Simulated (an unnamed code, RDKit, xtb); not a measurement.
# C2H12AlNSi2: which of the isomers drawn lies lowest?, part 2 of 2

A sample of isomers of C2H12AlNSi2 is drawn. Aim: find which of them has the lowest free energy at 298.15 K, then its properties. The sample is small against all isomers, and the most stable one of this formula need not be in it.

xtb, the unnamed code and PySCF; isolated molecules. Earlier steps stand in the parts before.

## Step 9: The final energy

Each finalist gets a single point at CCSD(T)/def2-SVP + MP2/def2-TZVPP - MP2/def2-SVP.

c439b, CCSD(T)/def2-SVP:

input.yaml

```yaml
crystal:
  periodic: [false, false, false]
  atoms:
    - {symbol: C, position_ang: [0.840078, -2.264070, -1.651043]}
    - {symbol: C, position_ang: [0.000782, -2.424247, -0.376764]}
    - {symbol: Al, position_ang: [2.130016, -0.424926, 2.259584]}
    - {symbol: N, position_ang: [1.071671, 0.118244, 0.888589]}
    - {symbol: Si, position_ang: [-0.406203, -0.793297, 0.492282]}
    - {symbol: Si, position_ang: [1.445890, 1.538519, -0.095423]}
    - {symbol: H, position_ang: [1.802630, -1.753739, -1.439742]}
    - {symbol: H, position_ang: [1.078838, -3.242275, -2.116835]}
    - {symbol: H, position_ang: [0.312647, -1.653644, -2.413138]}
    - {symbol: H, position_ang: [0.522888, -3.071763, 0.362928]}
    - {symbol: H, position_ang: [-0.962995, -2.936504, -0.594063]}
    - {symbol: H, position_ang: [-1.192261, -1.071361, 1.747491]}
    - {symbol: H, position_ang: [-1.239020, 0.078779, -0.416766]}
    - {symbol: H, position_ang: [1.661538, -1.741921, 3.033827]}
    - {symbol: H, position_ang: [3.444739, 0.408202, 2.605197]}
    - {symbol: H, position_ang: [0.406066, 2.617466, 0.063922]}
    - {symbol: H, position_ang: [2.782078, 2.081646, 0.333599]}
    - {symbol: H, position_ang: [1.513494, 1.184324, -1.559437]}
basis:
  gaussian:
    orbitals: def2-SVP
correlation:
  method: ccsd_t
  frozen_orbitals: {Al: 5, H: 0, Si: 5, C: 1, "N": 1}
```

Run with:

```bash
$ dft run input.yaml --threads 4 --pin off --max-ram 7830MiB --events-out events.jsonl --progress --plain --runs-dir runs
```

Output, cut to the lines that bear on the results:

```text
Warning: RAYON_NUM_THREADS=4 ignored (pool sized by the plan → 4); use --threads N
Functional definition: HF
  name "HF"
[...]
1546 factors; integrals over basis functions are off by at most 1.2e-3 eV
[...]
mean field -26032.41970041 eV, -956.6737785822 hartree, gradient 6.9e-7 eV, S^2 0.000000; 0 other end points of the search recorded, 0 dependent functions left out
18 core orbitals not correlated: weight in the atoms' cores, before any rotation towards them, 1.000 or more for the frozen orbitals, at most 0.000 for the correlated occupied ones
reference -26032.41970041 eV, -956.6737785822 hartree; 18, 18 occupied and 120, 120 virtual orbitals, 1546 factors
second order -19.80841129 eV of doubles, -0.00000000 eV of singles
cycle   1  -21.34573204 eV  change    -1.5e0 eV  update   1.1e-1
[...]
cycle   9  -22.18361728 eV  change   -2.1e-6 eV  update   2.2e-5
perturbative correction -0.63853455 eV, -0.0234657118 hartree
Total energy: -26055.24185224 eV, -957.5124771925 hartree
```

Run time: 26 s. Hardware: 4 threads of Arm Neoverse V1, shared host; peak memory 1.3 GiB.

## Step 10: c439b at MP2/def2-TZVPP

input.yaml

```yaml
crystal:
  periodic: [false, false, false]
  atoms:
    - symbol: C
      position_ang: [0.840078, -2.264070, -1.651043]
    - symbol: C
      position_ang: [0.000782, -2.424247, -0.376764]
    - symbol: Al
      position_ang: [2.130016, -0.424926, 2.259584]
    - symbol: "N"
      position_ang: [1.071671, 0.118244, 0.888589]
    - symbol: Si
      position_ang: [-0.406203, -0.793297, 0.492282]
    - symbol: Si
      position_ang: [1.445890, 1.538519, -0.095423]
    - symbol: H
      position_ang: [1.802630, -1.753739, -1.439742]
    - symbol: H
      position_ang: [1.078838, -3.242275, -2.116835]
    - symbol: H
      position_ang: [0.312647, -1.653644, -2.413138]
    - symbol: H
      position_ang: [0.522888, -3.071763, 0.362928]
    - symbol: H
      position_ang: [-0.962995, -2.936504, -0.594063]
    - symbol: H
      position_ang: [-1.192261, -1.071361, 1.747491]
    - symbol: H
      position_ang: [-1.239020, 0.078779, -0.416766]
    - symbol: H
      position_ang: [1.661538, -1.741921, 3.033827]
    - symbol: H
      position_ang: [3.444739, 0.408202, 2.605197]
    - symbol: H
      position_ang: [0.406066, 2.617466, 0.063922]
    - symbol: H
      position_ang: [2.782078, 2.081646, 0.333599]
    - symbol: H
      position_ang: [1.513494, 1.184324, -1.559437]
basis:
  gaussian:
    orbitals: def2-TZVPP
correlation:
  method: mp2
  frozen_orbitals: {Al: 5, H: 0, Si: 5, C: 1, "N": 1}
```

Run with:

```bash
$ dft run input.yaml --threads 4 --pin off --max-ram 7830MiB --events-out events.jsonl --progress --plain --runs-dir runs
```

Output:

```text
Warning: RAYON_NUM_THREADS=4 ignored (pool sized by the plan → 4); use --threads N
[... 2 set-up lines as earlier in the session ...]
  exchange = exact_x
  correlation = 0
2208 factors; integrals over basis functions are off by at most 1.1e-3 eV
mean field evaluation 1: about -26037.9764 eV, gradient 4.8e1 eV
mean field evaluation 2: about -26038.2901 eV, gradient 4.9e1 eV
mean field evaluation 4: about -26044.3741 eV, gradient 6.1e0 eV
mean field evaluation 8: about -26044.5041 eV, gradient 2.9e-1 eV
mean field evaluation 16: about -26044.5045 eV, gradient 1.5e-6 eV
mean field -26044.50449703 eV, -957.1178866665 hartree, gradient 1.5e-6 eV, S^2 0.000000; 0 other end points of the search recorded, 0 dependent functions left out
18 core orbitals not correlated: weight in the atoms' cores, before any rotation towards them, 1.000 or more for the frozen orbitals, at most 0.000 for the correlated occupied ones
reference -26044.50449703 eV, -957.1178866665 hartree; 18, 18 occupied and 351, 351 virtual orbitals, 2208 factors
second order -24.55750463 eV of doubles, -0.00000000 eV of singles
Total energy: -26069.06200166 eV, -958.0203583160 hartree
```

Wall time 11 s (4 threads of Arm Neoverse V1, shared host); peak memory 1.5 GiB.

## Step 11: c590c at CCSD(T)/def2-SVP

input.yaml

```yaml
crystal:
  periodic: [false, false, false]
  atoms:
    - symbol: C
      position_ang: [-2.508288, 0.670722, -0.292395]
    - symbol: C
      position_ang: [-2.113324, -0.403938, 0.739098]
    - symbol: Al
      position_ang: [-0.669577, 0.099985, 1.987385]
    - symbol: "N"
      position_ang: [0.974726, 0.549450, 1.330233]
    - symbol: Si
      position_ang: [1.359524, 0.394492, -0.388589]
    - symbol: Si
      position_ang: [2.250641, 1.184800, 2.378651]
    - symbol: H
      position_ang: [-3.322618, 0.325638, -0.964865]
    - symbol: H
      position_ang: [-1.656988, 0.957243, -0.945137]
    - symbol: H
      position_ang: [-2.867196, 1.602985, 0.192239]
    - symbol: H
      position_ang: [-1.808021, -1.336085, 0.210790]
    - symbol: H
      position_ang: [-2.997592, -0.692193, 1.350008]
    - symbol: H
      position_ang: [-0.828072, 0.172197, 3.576868]
    - symbol: H
      position_ang: [2.803726, -0.005712, -0.551458]
    - symbol: H
      position_ang: [1.153003, 1.685065, -1.140353]
    - symbol: H
      position_ang: [0.490576, -0.662293, -1.014923]
    - symbol: H
      position_ang: [1.703852, 1.354882, 3.768395]
    - symbol: H
      position_ang: [3.438212, 0.257405, 2.423505]
    - symbol: H
      position_ang: [2.740324, 2.521713, 1.879424]
basis:
  gaussian: {orbitals: def2-SVP}
correlation: {method: ccsd_t, frozen_orbitals: {Al: 5, H: 0, Si: 5, C: 1, "N": 1}}
```

Run with:

```bash
$ dft run input.yaml --threads 4 --pin off --max-ram 7830MiB --events-out events.jsonl --progress --plain --runs-dir runs
```

Output, cut to the lines that bear on the results:

```text
Warning: RAYON_NUM_THREADS=4 ignored (pool sized by the plan → 4); use --threads N
[... 2 set-up lines as earlier in the session ...]
[...]
1545 factors; integrals over basis functions are off by at most 1.2e-3 eV
[...]
mean field -26032.29185159 eV, -956.6690802246 hartree, gradient 1.0e-6 eV, S^2 0.000000; 0 other end points of the search recorded, 0 dependent functions left out
18 core orbitals not correlated: weight in the atoms' cores, before any rotation towards them, 1.000 or more for the frozen orbitals, at most 0.000 for the correlated occupied ones
reference -26032.29185159 eV, -956.6690802246 hartree; 18, 18 occupied and 120, 120 virtual orbitals, 1545 factors
second order -19.82223078 eV of doubles, -0.00000000 eV of singles
cycle   1  -21.37346418 eV  change    -1.6e0 eV  update   1.1e-1
[...]
cycle   9  -22.20579023 eV  change   -1.7e-6 eV  update   2.0e-5
perturbative correction -0.63757294 eV, -0.0234303732 hartree
Total energy: -26055.13521475 eV, -957.5085583371 hartree
```

It took 25 s on 4 threads of Arm Neoverse V1, shared host; peak memory 1.3 GiB.

## Step 12: Free energies and the winner

Energies in kcal/mol from c439b; G adds the thermal terms to the CCSD(T)/def2-SVP + MP2/def2-TZVPP - MP2/def2-SVP energy. The columns left of the relaxed level are at the tight-binding geometries.

| label | SMILES | spin | GFN2-xTB | HF/STO-3G | r2SCAN-D4/def2-SVP | PBE-D3(BJ)/def2-SVP | HF/def2-SVP | MP2/def2-SVP | CCSD(T)/def2-SVP + MP2/def2-TZVPP - MP2/def2-SVP | G | share at equilibrium | T1 |
| --- | --- | --- | --- | --- | --- | --- | --- | --- | --- | --- | --- | --- |
| c439b | CC[SiH2][N]([AlH2])[SiH3] | singlet | 0.0 | 0.0 | 0.0 | 0.0 | 0.0 | 0.0 | 0.0 | 0.0 | 78.3 % | 0.012 |
| c590c | C[CH2][AlH][N]([SiH3])[SiH3] | singlet | 14.2 | -3.7 | 2.6 | 2.3 | 2.9 | 2.6 | 2.6 | 0.8 | 21.7 % | 0.012 |
| c288b | [CH3][N]1([SiH3])[AlH2][CH2][SiH2]1 ‡ | singlet | 17.8 | -0.5 | 12.4 | 12.1 | 21.5 | 16.4 | 16.9 | 17.1 | < 0.1 % | 0.011 |

‡ marks the bonded skeleton alone, with all bonds drawn single: no Lewis structure was assigned that passes a check against the bond lengths.

Lowest found: c439b, `CC[SiH2][N]([AlH2])[SiH3]`, a singlet. Some bond lengths: C1–C2 1.534 Å, Al3–N4 1.815 Å, C2–Si5 1.892 Å, N4–Si5 1.781 Å, N4–Si6 1.768 Å, C1–H7 1.110 Å, C1–H8 1.109 Å, C1–H9 1.110 Å, C2–H10 1.113 Å, C2–H11 1.113 Å, Si5–H12 1.507 Å, Si5–H13 1.510 Å, Al3–H14 1.598 Å, Al3–H15 1.594 Å, Si6–H16 1.507 Å, Si6–H17 1.505 Å. Some angles: C1–C2–Si5 114.1°, Al3–N4–Si5 119.9°, Al3–N4–Si6 122.5°, Si5–N4–Si6 117.6°, C2–Si5–N4 111.4°, C1–C2–H10 110.9°, C1–C2–H11 111.1°, Si5–C2–H10 107.3°, Si5–C2–H11 107.5°, C2–C1–H7 111.4°.

```xyz
18

C     0.8401   -2.2641   -1.6510
C     0.0008   -2.4242   -0.3768
Al    2.1300   -0.4249    2.2596
N     1.0717    0.1182    0.8886
Si   -0.4062   -0.7933    0.4923
Si    1.4459    1.5385   -0.0954
H     1.8026   -1.7537   -1.4397
H     1.0788   -3.2423   -2.1168
H     0.3126   -1.6536   -2.4131
H     0.5229   -3.0718    0.3629
H    -0.9630   -2.9365   -0.5941
H    -1.1923   -1.0714    1.7475
H    -1.2390    0.0788   -0.4168
H     1.6615   -1.7419    3.0338
H     3.4447    0.4082    2.6052
H     0.4061    2.6175    0.0639
H     2.7821    2.0816    0.3336
H     1.5135    1.1843   -1.5594
```

## Step 13: Results

What follows sums up all 2 parts.

| quantity | value |
| --- | --- |
| lowest structure found | CC[SiH2][N]([AlH2])[SiH3], singlet |
| next finalist | C[CH2][AlH][N]([SiH3])[SiH3], singlet, 0.8 kcal/mol higher in G |
| share at equilibrium, among the finalists | 78.3 % |
| funnel | 24 starts, 20 minima at GFN2-xTB, 11 screening runs, 4 relaxed, 3 ranked |

The lowest structure found is `CC[SiH2][N]([AlH2])[SiH3]`. Its margin of 0.8 kcal/mol is inside the likely error of CCSD(T)/def2-SVP + MP2/def2-TZVPP - MP2/def2-SVP with harmonic terms (about 1.5 kcal/mol), so the order of the first two is not settled. GFN2-xTB, r2SCAN-D4/def2-SVP, PBE-D3(BJ)/def2-SVP, HF/def2-SVP and MP2/def2-SVP already put its bonding pattern lowest among the structures in one piece; HF/STO-3G favours the singlet C[CH2][AlH][N]([SiH3])[SiH3]. 5 minima inside the window were never screened. The search is not exhaustive (a finite list of starts, one conformer a finalist), so a lower isomer can't be ruled out. Only 6 drawn patterns were tried, so whole families of isomers are missing, and the result ranks this sample alone. The lowest isomer need not be the one that is made and kept in a bottle, which depends on barriers.
